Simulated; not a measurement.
**Hg3Se2S: relaxing cell and atoms**

Aim: for Hg3Se2S, 3 runs in a chain (relaxing cell and atoms).

Method: DFT PBEsol, scalar-relativistic, plane waves, PAW.

## (1) The structure to begin with

It takes space group Imm2 (No. 44, orthorhombic). The conventional cell has a = 4.264 Å, b = 12.792 Å, c = 6.030 Å, α = 90.00°, β = 90.00°, γ = 90.00°. Hg (site symmetry mm2) has 2 S at 2.61 Å and 2 Se at 2.61 Å as nearest neighbours. Around Hg (site symmetry m) lie 3 Se at 2.61 Å and 1 S at 2.61 Å. S (site symmetry mm2) is surrounded by 4 Hg at 2.61 Å. Se (site symmetry m) has 4 Hg at 2.61 Å as nearest neighbours.

Coordinates:

```xyz
12
Lattice="3.0150 3.0150 0.0000 -9.0450 9.0450 0.0000 0.0000 0.0000 6.0300" Properties=species:S:1:pos:R:3 pbc="T T T"
Hg    0.0000    0.0000    0.0000
Hg    0.0000    3.0150    3.0150
Hg   -3.0150    3.0150    0.0000
Hg   -3.0150    6.0300    3.0150
Hg   -6.0300    6.0300    0.0000
Hg   -6.0300    9.0450    3.0150
S     1.5075    1.5075    1.5075
Se   -1.5075    1.5075    4.5225
Se   -1.5075    4.5225    1.5075
S    -4.5225    4.5225    4.5225
Se   -4.5225    7.5375    1.5075
Se   -7.5375    7.5375    4.5225
```

## (2) Relaxing cell and atoms: Hg3Se2S, no spin

input.yaml

```yaml
crystal:
  lattice:
    - [3.015, 3.015, 0.0]
    - [-9.045, 9.045, 0.0]
    - [0.0, 0.0, 6.03]
  atoms:
    - { symbol: Hg, position: [0.0, 0.0, 0.0] }
    - { symbol: Hg, position: [0.5, 0.1666666667, 0.5] }
    - { symbol: Hg, position: [0.0, 0.3333333333, 0.0] }
    - { symbol: Hg, position: [0.5, 0.5, 0.5] }
    - { symbol: Hg, position: [0.0, 0.6666666667, 0.0] }
    - { symbol: Hg, position: [0.5, 0.8333333333, 0.5] }
    - { symbol: S, position: [0.5, 0.0, 0.25] }
    - { symbol: Se, position: [0.0, 0.1666666667, 0.75] }
    - { symbol: Se, position: [0.5, 0.3333333333, 0.25] }
    - { symbol: S, position: [0.0, 0.5, 0.75] }
    - { symbol: Se, position: [0.5, 0.6666666667, 0.25] }
    - { symbol: Se, position: [0.0, 0.8333333333, 0.75] }
scf:
  occupations: { method: gaussian, width: 0.03 }
output:
  forces: true
  stress: true
  eigenvalues: true
kpoints:
  mp_grid: { grid: [8, 4, 6] }
hamiltonian:
  xc: pbesol
relax:
  f_tol: 0.005
  max_steps: 60
  cell: { stress_tol: 0.03 }
```

Launch:

```
$ dft run input.yaml --threads 8 --pin off --max-ram 16384MiB --backend cpu --events-out ev --progress --plain --runs-dir out
```

The program printed:

```text
Warning: RAYON_NUM_THREADS=8 ignored (pool sized by the plan → 8); use --threads N
Engine: dft, aarch64-unknown-linux-gnu
Pseudopotentials: kind: paw
Pseudopotential: Hg, paw, valence charge 20, recommended cutoff 420 eV (normal), Hg.paw
Pseudopotential: S, paw, valence charge 6, recommended cutoff 420 eV (normal), S.paw
Pseudopotential: Se, paw, valence charge 16, recommended cutoff 420 eV (normal), Se.paw
Functional definition: PBEsol
  exchange = pbesol_x
  correlation = pbesol_c
Crystal: 12 atoms, lattice volume = 328.884 Å³
Basis set: ecut = 420 eV, 6433 PW (Γ), exchange–correlation on 60×180×90 points (8 copies of the dense FFT grid, shifted against one another)
Bands: 118, of which v1, the nominal top of the filled ones, is band 98 counted from 1 (97 counted from 0)
Symmetry: 8 space group operations
Space group: Imm2 (ITA 44), of the structure as read, at distance tolerance 6.9e-5 Å
k-points: 60 of 192 (time reversal used)
Non-local potential: Hg, projectors of the file, l = 0: 3, l = 1: 2, l = 2: 2, l = 3: 1
Non-local potential: S, projectors of the file, l = 0: 2, l = 1: 2, l = 2: 2
Non-local potential: Se, projectors of the file, l = 0: 2, l = 1: 2, l = 2: 3, l = 3: 1
PAW form: soft (Blöchl's): semilocal exchange-correlation on the pseudo side does not see the compensation charge
PAW frozen core: Hg, regenerated for the run's functional, and the local potential with it (the file was generated under x = pbe(κ = 0.804, μ = 0.2195149727645171), c = pbe(β = 0.06672455060314922))
PAW frozen core: S, regenerated for the run's functional, and the local potential with it (the file was generated under x = pbe(κ = 0.804, μ = 0.2195149727645171), c = pbe(β = 0.06672455060314922))
PAW frozen core: Se, regenerated for the run's functional, and the local potential with it (the file was generated under x = pbe(κ = 0.804, μ = 0.2195149727645171), c = pbe(β = 0.06672455060314922))
PAW one-centre angular grid: Hg, 590 points (default); XC on 64 Gauss nodes
PAW one-centre angular grid: S, 110 points (default); XC on 64 Gauss nodes
PAW one-centre angular grid: Se, 590 points (default); XC on 64 Gauss nodes
Initial density: superposition of atomic densities (neutral atoms: chi_scale 0, normalization atom), corrected by the library's trained network
Initial wavefunctions: pseudopotential atomic-orbital guess
Functional: x = pbesol(κ = 0.804, μ = 0.12345679012345678), c = pbesol(β = 0.046)
SCF iter   1: F=—  HF=-105476.930897 eV  |F-HF|=—  |Δ(HF+E_count)|=         —  Δρ=3.92e-3  dr2=8.26e-2  ethr=1.77e-3  ⟨swp⟩=6.0  Hψ=24749  notcnv=0  defer=42
preconditioner: auto → LDOS  [insulator: Δε(μ)=0.273 eV  Ē_g=10.702 eV  σ=0.030 eV  W_gap=0.59  n_scr=84 (ndim 8)  ℏωp=21.3 eV  f_vac=0.176  D(μ)=0.63/eV (n_scr^D=2)  ε∞_Penn≈5.0  β→1.0]
SCF iter   2: F=—  HF=-105476.941313 eV  |F-HF|=—  |Δ(HF+E_count)|=   1.04e-2  Δρ=3.83e-3  dr2=7.55e-2  ethr=4.22e-5  ⟨swp⟩=3.0  Hψ=13349  notcnv=0  defer=802
SCF iter   3: F=—  HF=-105476.912356 eV  |F-HF|=—  |Δ(HF+E_count)|=   2.90e-2  Δρ=3.33e-4  dr2=4.00e-4  ethr=3.85e-5  ⟨swp⟩=2.0  Hψ=11116  notcnv=0  defer=802
SCF iter   4: F=—  HF=-105476.912356 eV  |F-HF|=—  |Δ(HF+E_count)|=   9.09e-8  Δρ=7.83e-5  dr2=3.95e-5  ethr=2.04e-7  ⟨swp⟩=2.0  Hψ=10719  notcnv=0  defer=802
SCF iter   5: F=—  HF=-105476.912315 eV  |F-HF|=—  |Δ(HF+E_count)|=   4.09e-5  Δρ=3.22e-5  dr2=8.33e-6  ethr=2.01e-8  ⟨swp⟩=2.0  Hψ=9225  notcnv=0  defer=802
SCF iter   6: F=—  HF=-105476.912313 eV  |F-HF|=—  |Δ(HF+E_count)|=   2.08e-6  Δρ=7.27e-6  dr2=1.87e-7  ethr=4.25e-9  ⟨swp⟩=2.0  Hψ=9159  notcnv=0  defer=802
SCF iter   7: F=-105476.912313 eV  HF=-105476.912313 eV  |F-HF|=2.26e-9  |Δ(HF+E_count)|=   5.42e-8  Δρ=2.95e-6  dr2=4.04e-8  ethr=5.10e-11  ⟨swp⟩=9.5  Hψ=31671  notcnv=0
SCF 1 converged in 7 iterations: F = -105476.912313 eV  dr2 = 4.04e-8
relax step   1: F+E_penalty+E_count = -105476.91231322 eV  Δ(F+E_penalty+E_count) = +0.000e0 eV  max|allowed force component| = 5.242e-1 eV/Å  Δτ_max = 0.0000 Å  P = +0.652 GPa  Ω = 328.884 Å³  (7 SCF iters, dr2 threshold 1.00e-7 eV, accepted)
[... from here on, the SCF cycles and remarks between the steps are left out ...]
relax step   2: F+E_penalty+E_count = -105477.03366747 eV  Δ(F+E_penalty+E_count) = -1.214e-1 eV  max|allowed force component| = 5.662e-2 eV/Å  Δτ_max = 0.1098 Å  P = -0.488 GPa  Ω = 334.503 Å³  energy of the carried Pulay correction = -8.886e-4 eV  (6 SCF iters, dr2 threshold 1.20e-6 eV, accepted)
relax step   3: F+E_penalty+E_count = -105477.04249591 eV  Δ(F+E_penalty+E_count) = -8.828e-3 eV  max|allowed force component| = 3.567e-2 eV/Å  Δτ_max = 0.0213 Å  P = +0.036 GPa  Ω = 331.216 Å³  energy of the carried Pulay correction = -3.706e-4 eV  (6 SCF iters, dr2 threshold 6.85e-7 eV, accepted)
relax step   4: F+E_penalty+E_count = -105477.04298897 eV  Δ(F+E_penalty+E_count) = -4.931e-4 eV  max|allowed force component| = 1.103e-2 eV/Å  Δτ_max = 0.0039 Å  P = -0.001 GPa  Ω = 331.464 Å³  energy of the carried Pulay correction = -4.099e-4 eV  (5 SCF iters, dr2 threshold 7.95e-8 eV, accepted)
relax step   5: F+E_penalty+E_count = -105477.04312323 eV  Δ(F+E_penalty+E_count) = -1.343e-4 eV  max|allowed force component| = 3.693e-3 eV/Å  Δτ_max = 0.0034 Å  P = -0.002 GPa  Ω = 331.481 Å³  energy of the carried Pulay correction = -4.126e-4 eV  (6 SCF iters, dr2 threshold 7.60e-9 eV, accepted)
relax step   6: F+E_penalty+E_count = -105477.04319120 eV  Δ(F+E_penalty+E_count) = -6.797e-5 eV  max|allowed force component| = 2.041e-3 eV/Å  Δτ_max = 0.0045 Å  P = -0.009 GPa  Ω = 331.523 Å³  energy of the carried Pulay correction = -4.191e-4 eV  (7 SCF iters, accepted)
relax step   7: F+E_penalty+E_count = -105477.04360227 eV  Δ(F+E_penalty+E_count) = -4.111e-4 eV  max|allowed force component| = 2.038e-3 eV/Å  Δτ_max = 0.0000 Å  P = -0.009 GPa  Ω = 331.523 Å³  stress off target by 1.62e-2 GPa  SCF on the basis re-selected at this cell (its energy is not comparable with the rows above)  (7 SCF iters)
basis re-selected at this cell: Δ(F+E_penalty+E_count) = -4.111e-4 eV, ΔP = -0.001 GPa vs the last step (what re-selecting the basis moved, of the pressure what is left beyond the Pulay correction that the steps carried, after the strain that the cell walked since its last selection, with what the two solves' SCF thresholds leave and, on support functions, any second-order correction that the steps lacked; it is no measure of the basis error at this ecutwfc). This SCF's stress stands 1.62e-2 GPa from its target on what of the cell is left free (relax.cell.stress_tol is 3.00e-2 GPa) and its largest allowed force component is 2.04e-3 eV/Å (relax.f_tol is 5.00e-3 eV/Å): within both
SCF converged after 7 iterations
Free energy (F): -105477.043602 eV
Harris-Foulkes:  -105477.043602 eV  (|F-HF|=1.46e-11)
Internal energy: -105477.043352 eV  (E = F + TS)
E sigma→0 (E₀):  -105477.043477 eV
Entropy (-TS):   -0.000250 eV (-0.021 meV/atom)
Fermi energy:    8.262694 eV
--- Per-component energies (eV) ---
  E_band       = -4547.997323
  E_kinetic    = 4302.063864
  E_local      = -30561.739767  (includes V_loc(G=0)·N_el)
  E_nonlocal   = -1851.067305
  E_hartree    = 13744.176943
  E_xc         = -1913.320522
  E_vxc        = -2129.575398  (∫ρ·V_xc dr)
  E_paw        = -67442.770851  (= ΣΔE_a)
  E_vpaw       = -1796.035628  (= ΣTr[D̂ρ^β])
  E_aug_tail   = 0.003017  (compensation charges beyond the density's cutoff)
  E_ewald      = -21760.518341
  E_core_change = 6.129608  (= ΣΔE_core)
  E_smearing   = -0.000250  (= −TS)
  E_closure    = -0.000000  (closes the sum)
  Σ components = -105477.043602   (vs F -105477.043602, Δ=0.00e0)
--- Forces (eV/Å), atoms counted from 1 ---
  atom   1  Hg    -0.00000000    -0.00000000     0.00203840
  atom   2  Hg     0.00091545    -0.00091545     0.00011138
  atom   3  Hg    -0.00091545     0.00091545     0.00011138
  atom   4  Hg    -0.00000000    -0.00000000     0.00203840
  atom   5  Hg     0.00091545    -0.00091545     0.00011138
  atom   6  Hg    -0.00091545     0.00091545     0.00011138
  atom   7  S     -0.00000000    -0.00000000    -0.00197396
  atom   8  Se    -0.00152356     0.00152356    -0.00014362
  atom   9  Se     0.00152356    -0.00152356    -0.00014362
  atom  10  S     -0.00000000    -0.00000000    -0.00197396
  atom  11  Se    -0.00152356     0.00152356    -0.00014362
  atom  12  Se     0.00152356    -0.00152356    -0.00014362
  max |Σ_I F_I| component: 1.05e-7 eV/Å
--- Stress (GPa, compression-positive) ---
       -0.006140      -0.006013      -0.000000
       -0.006013      -0.006140       0.000000
       -0.000000       0.000000      -0.016150
  P = ⅓ Tr σ = -0.0095 GPa (-0.095 kbar)
--- Band table (eV; the first three rows and the last of 60) ---
  k-point 0: bands = ["-106.1383", "-106.1383", "-106.1255", "-106.1255", "-106.1255", "-106.1255", "-54.5536", "-54.5535", "-54.5532", "-54.5532", "-54.5473", "-54.5473", "-54.5388", "-54.5387", "-54.5387", "-54.5387", "-54.5378", "-54.5377", "-54.5375", "-54.5375", "-54.5372", "-54.5372", "-54.5371", "-54.5370", "-39.1756", "-39.1756", "-39.1756", "-39.1755", "-39.1734", "-39.1733", "-39.1733", "-39.1733", "-39.1728", "-39.1728", "-39.1727", "-39.1727", "-39.1697", "-39.1696", "-39.1696", "-39.1696", "-39.1679", "-39.1679", "-39.1679", "-39.1678", "-5.0356", "-4.7633", "-4.7552", "-4.4384", "-4.4173", "-4.3858", "1.1922", "1.1937", "1.2004", "1.2486", "1.2654", "1.3189", "1.4001", "1.4012", "1.4071", "1.4428", "1.4547", "1.4633", "1.5823", "1.6071", "1.7411", "1.7476", "1.8798", "1.9122", "1.9422", "1.9560", "1.9754", "1.9782", "2.0091", "2.0125", "2.0137", "2.0256", "2.1036", "2.3468", "2.3757", "2.4063", "3.1717", "3.2562", "3.2890", "4.9987", "5.1374", "5.3760", "5.3900", "5.9668", "6.0059", "6.4889", "6.8321", "6.8746", "6.9424", "7.3459", "7.7330", "7.9560", "8.2262", "8.2323", "8.2652", "9.9580", "9.9580", "11.0646", "11.0891", "11.2990", "11.3111", "13.0621", "13.2146", "13.2944", "13.3700", "13.8594", "13.8595", "13.8606", "14.3754", "14.3965", "14.4866", "14.4935", "15.4401", "15.6172"]
[... 3 lines left out ...]
--- Relaxed structure (6 steps of the walk, 6 accepted, 1 SCFs on fresh bases) ---
  F+E_penalty+E_count = -105477.04360227 eV   max|allowed force component| = 2.038e-3 eV/Å   (the final SCF, on the basis selected at the relaxed cell)
  cell:  # Å, volume = 331.5225 Å³
    - [3.020622990058408, 3.020622990058408, 9.700403317110214e-34]
    - [-9.07210801231762, 9.07210801231762, 2.669582538895781e-32]
    - [-7.928568131274915e-33, 9.868648794696958e-33, 6.048926867107151]
  atoms:
    - { symbol: Hg, position: [-9.589405616234367e-20, 2.996689255073278e-20, 0.013566696788550433] }
    - { symbol: Hg, position: [0.49999999999999994, 0.16089565942268522, 0.4928499345515955] }
    - { symbol: Hg, position: [2.2961660167963342e-36, 0.33910434057731476, -0.007150065448404537] }
    - { symbol: Hg, position: [0.5000000000000001, 0.5, 0.5135666967885504] }
    - { symbol: Hg, position: [2.2961660167963342e-36, 0.6608956594226852, -0.007150065448404537] }
    - { symbol: Hg, position: [0.49999999999999956, 0.8391043405773149, 0.4928499345515955] }
    - { symbol: S, position: [0.5, -2.4281228716094227e-34, 0.24754649055575964] }
    - { symbol: Se, position: [-2.4136609668708543e-34, 0.16590867421754207, 0.7515934717762494] }
    - { symbol: Se, position: [0.5, 0.334091325782458, 0.25159347177624947] }
    - { symbol: S, position: [-2.4006645253471267e-34, 0.5, 0.7475464905557596] }
    - { symbol: Se, position: [0.4999999999999999, 0.665908674217542, 0.25159347177624947] }
    - { symbol: Se, position: [-2.4136609668708543e-34, 0.8340913257824581, 0.7515934717762494] }
```

It took 7.6 min on 8 threads of Arm Neoverse N1, shared host; peak memory 2.7 GiB.

Step by step:

```
step  E - E(step 1) (eV/cell)  largest force component (eV/Å)  pressure (GPa)  volume (Å³)
   1                   0.0000                          0.5242            0.65       328.88
   2                  -0.1214                          0.0566           -0.49       334.50
   3                  -0.1302                          0.0357            0.04       331.22
   4                  -0.1307                          0.0110            0.00       331.46
   5                  -0.1308                          0.0037            0.00       331.48
   6                  -0.1309                          0.0020           -0.01       331.52
   7                  -0.1313                          0.0020           -0.01       331.52
```

Step 1 is the start. Step 7 repeats the geometry before it on a plane-wave basis chosen anew for that cell, so its energy need not be comparable with the rows above.

|  | before | after | change |
| --- | --- | --- | --- |
| a (Å) | 4.264 | 4.272 | +0.2 % |
| b (Å) | 12.792 | 12.830 | +0.3 % |
| c (Å) | 6.030 | 6.049 | +0.3 % |
| volume (Å³/atom) | 27.41 | 27.63 | +0.8 % |
| shortest distance (Å) | 2.611 | 2.542 | -2.6 % |
| space group (0.01 Å) | Imm2 | Imm2 | same |

Forces and stress were held to the start's 8 operations: a distortion of lower symmetry was not tested.

(Continued in part 2 of 3.)
